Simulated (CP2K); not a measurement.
# PM6 run of GaF (SMILES [F][Ga])

Aim: the energy change on altering one bond length of GaF at PM6, from 2 runs. 

The calculation is run with CP2K 2026.2.

8 further runs of the same task are left out: 6 that didn't finish, 2 set aside as unsound or not needed.

### Step 1. The system as given

GaF has 2 atoms, charge 0, and is taken as a singlet. As SMILES, `[F][Ga]`. The coordinates come from a PBE0-D4/def2-TZVP relaxation.

Bond lengths: F1–Ga2 1.787 Å.

### Step 2. A single-point energy at PM6

File molecule.pdb:

```
HETATM    1 F    MOL A   1       0.000   0.000   0.006  1.00  0.00           F
HETATM    2 Ga   MOL A   1       0.000   0.000   1.793  1.00  0.00          GA
END
```

File run.inp:

```
&GLOBAL
  PROJECT_NAME run
  RUN_TYPE ENERGY
  PRINT_LEVEL MEDIUM
&END GLOBAL
&FORCE_EVAL
  METHOD Quickstep
  &DFT
    &QS
      METHOD PM6
      EPS_DEFAULT 1.0E-10
      &SE
        &COULOMB
          CUTOFF [angstrom] 50
          RC_RANGE [angstrom] 0
        &END COULOMB
        &EXCHANGE
          CUTOFF [angstrom] 50
          RC_RANGE [angstrom] 0
        &END EXCHANGE
      &END SE
    &END QS
    &POISSON
      PERIODIC NONE
      POISSON_SOLVER ANALYTIC
    &END POISSON
    &SCF
      SCF_GUESS ATOMIC
      EPS_SCF 1.0E-06
      MAX_SCF 50
      &OT
        MINIMIZER DIIS
        PRECONDITIONER FULL_ALL
      &END OT
      &OUTER_SCF
        EPS_SCF 1.0E-06
        MAX_SCF 8
      &END OUTER_SCF
    &END SCF
    &PRINT
      &MOMENTS
        PERIODIC F
        REFERENCE COM
        MAX_MOMENT 1
      &END MOMENTS
      &MO_CUBES
        NLUMO 3
        NHOMO -1
        WRITE_CUBE F
      &END MO_CUBES
      &HIRSHFELD OFF
      &END HIRSHFELD
    &END PRINT
  &END DFT
  &SUBSYS
    &CELL
      ABC 16 16 17.8
      PERIODIC NONE
    &END CELL
    &TOPOLOGY
      COORD_FILE_NAME molecule.pdb
      COORD_FILE_FORMAT PDB
      CONN_FILE_FORMAT OFF
      &CENTER_COORDINATES
      &END CENTER_COORDINATES
    &END TOPOLOGY
  &END SUBSYS
&END FORCE_EVAL
```

Launch:

```console
$ OMP_NUM_THREADS=1 cp2k.psmp -i run.inp -o run.out
```

Output:

```text
CP2K| version string:                                       CP2K version 2026.2
[...]
 GLOBAL| Method name                                                        CP2K
[...]
 GLOBAL| Run type                                                         ENERGY
[...]
                             - Atoms:                                          2
[...]
                             - Spherical basis functions:                      8
[...]
 Number of electrons:                                                         10
[...]
     1 OT DIIS     0.15E+00    0.0     0.42631943       -18.7359329869 -1.87E+01
[...]
    16 OT DIIS     0.15E+00    0.0     0.00000070       -19.5348540194 -6.48E-11
  *** SCF run converged in    16 steps ***
  Core-core repulsion energy [eV]:                            140.84116248291073
  Core Hamiltonian energy [eV]:                              -903.42652934604666
  Two-electron integral energy [eV]:                          462.02991111627432
  Electronic energy [eV]:                                    -672.41157378790956
  Total energy [eV]:                                         -531.57041130499886
  Atomic reference energy [eV]:                               528.99936205674089
  Heat of formation [kcal/mol]:                               -59.28980886514228
[...]
 SE_DIPOLE| Moment [Debye]         -0.00000138       0.00000557      -2.79040873
 SE_DIPOLE| Derivative [a.u.]       0.00000000       0.00000000       0.00000000
 *** WARNING in qs_scf_post_se.F:140 :: Printing of MO cube files not ***
 *** implemented for Semi-Empirical method.                           ***
 ENERGY| Total FORCE_EVAL ( QS ) energy [hartree]            -19.534854019448282
[...]
```

Run time: 0.38 s. Hardware: 1 thread of Arm Neoverse V1, shared host.

### Step 3. The distorted shape at the same level

File molecule.pdb:

```
HETATM    1 F    MOL A   1       0.000   0.000  -2.138  1.00  0.00           F
HETATM    2 Ga   MOL A   1       0.000   0.000   1.793  1.00  0.00          GA
END
```

File run.inp:

```
&FORCE_EVAL
   METHOD QUICKSTEP
   &DFT
      CHARGE 0
      MULTIPLICITY 1
      &QS
         METHOD PM6
         EPS_DEFAULT 1.0E-10
         &SE
            &COULOMB
               CUTOFF [angstrom] 50
               RC_RANGE [angstrom] 0
            &END COULOMB
            &EXCHANGE
               CUTOFF [angstrom] 50
               RC_RANGE [angstrom] 0
            &END EXCHANGE
         &END SE
      &END QS
      &POISSON
         PERIODIC NONE
         POISSON_SOLVER ANALYTIC
      &END POISSON
      &SCF
         SCF_GUESS ATOMIC
         EPS_SCF 1.0E-06
         MAX_SCF 50
         &OT ON
            MINIMIZER DIIS
            PRECONDITIONER FULL_ALL
         &END OT
         &OUTER_SCF
            EPS_SCF 1.0E-06
            MAX_SCF 8
         &END OUTER_SCF
      &END SCF
      &PRINT
         &MOMENTS
            PERIODIC F
            REFERENCE COM
            MAX_MOMENT 1
         &END MOMENTS
         &MO_CUBES
            NLUMO 3
            NHOMO -1
            WRITE_CUBE F
         &END MO_CUBES
         &HIRSHFELD OFF
         &END HIRSHFELD
      &END PRINT
   &END DFT
   &SUBSYS
      &CELL
         ABC [angstrom] 16 16 19.9
         PERIODIC NONE
      &END CELL
      &TOPOLOGY
         COORD_FILE_NAME molecule.pdb
         COORD_FILE_FORMAT PDB
         CONN_FILE_FORMAT OFF
         &CENTER_COORDINATES
         &END CENTER_COORDINATES
      &END TOPOLOGY
   &END SUBSYS
&END FORCE_EVAL

&GLOBAL
   PROJECT run
   RUN_TYPE ENERGY
   PRINT_LEVEL MEDIUM
&END GLOBAL
```

Launch:

```console
$ OMP_NUM_THREADS=1 cp2k.psmp -i run.inp > run.out 2>&1
```

Output:

```text
CP2K| version string:                                       CP2K version 2026.2
[...]
 GLOBAL| Method name                                                        CP2K
[...]
 GLOBAL| Run type                                                         ENERGY
[...]
                             - Atoms:                                          2
[...]
                             - Spherical basis functions:                      8
[...]
 Number of electrons:                                                         10
[...]
     1 OT DIIS     0.15E+00    0.0     0.46344609       -18.7551332030 -1.88E+01
[...]
    32 OT DIIS     0.15E+00    0.0     0.00000055       -19.3318531224 -4.33E-11
  *** SCF run converged in    32 steps ***
  Core-core repulsion energy [eV]:                             73.17954825407035
  Core Hamiltonian energy [eV]:                              -932.26683684553620
  Two-electron integral energy [eV]:                          666.08162523955889
  Electronic energy [eV]:                                    -599.22602422575676
  Total energy [eV]:                                         -526.04647597168639
  Atomic reference energy [eV]:                               528.99936205674089
  Heat of formation [kcal/mol]:                                68.09517620171620
[...]
 SE_DIPOLE| Moment [Debye]         -0.00000099      -0.00000099     -17.81391112
 SE_DIPOLE| Derivative [a.u.]       0.00000000       0.00000000       0.00000000
 *** WARNING in qs_scf_post_se.F:140 :: Printing of MO cube files not ***
 *** implemented for Semi-Empirical method.                           ***
 ENERGY| Total FORCE_EVAL ( QS ) energy [hartree]            -19.331853122381389
[...]
```

Wall time 0.5 s (1 thread of Arm Neoverse V1, shared host).

### Step 4. Summary of results

Level: PM6.

| quantity | value |
| --- | --- |
| first shape: total energy | -19.53485 Eh |
| first shape: dipole moment | 2.79 D |
| first shape: heat of formation | -59.3 kcal/mol |
| distorted shape: total energy | -19.33185 Eh |
| distorted shape: dipole moment | 17.81 D |
| distorted shape: heat of formation | 68.1 kcal/mol |
| energy change with the F1–Ga2 bond stretched from 1.787 to 3.931 Å | 5.524 eV |

With the F1–Ga2 bond stretched from 1.787 to 3.931 Å the energy rises by 5.52 eV (533 kJ/mol). The first shape isn't relaxed at this level, so the change isn't measured from a minimum.
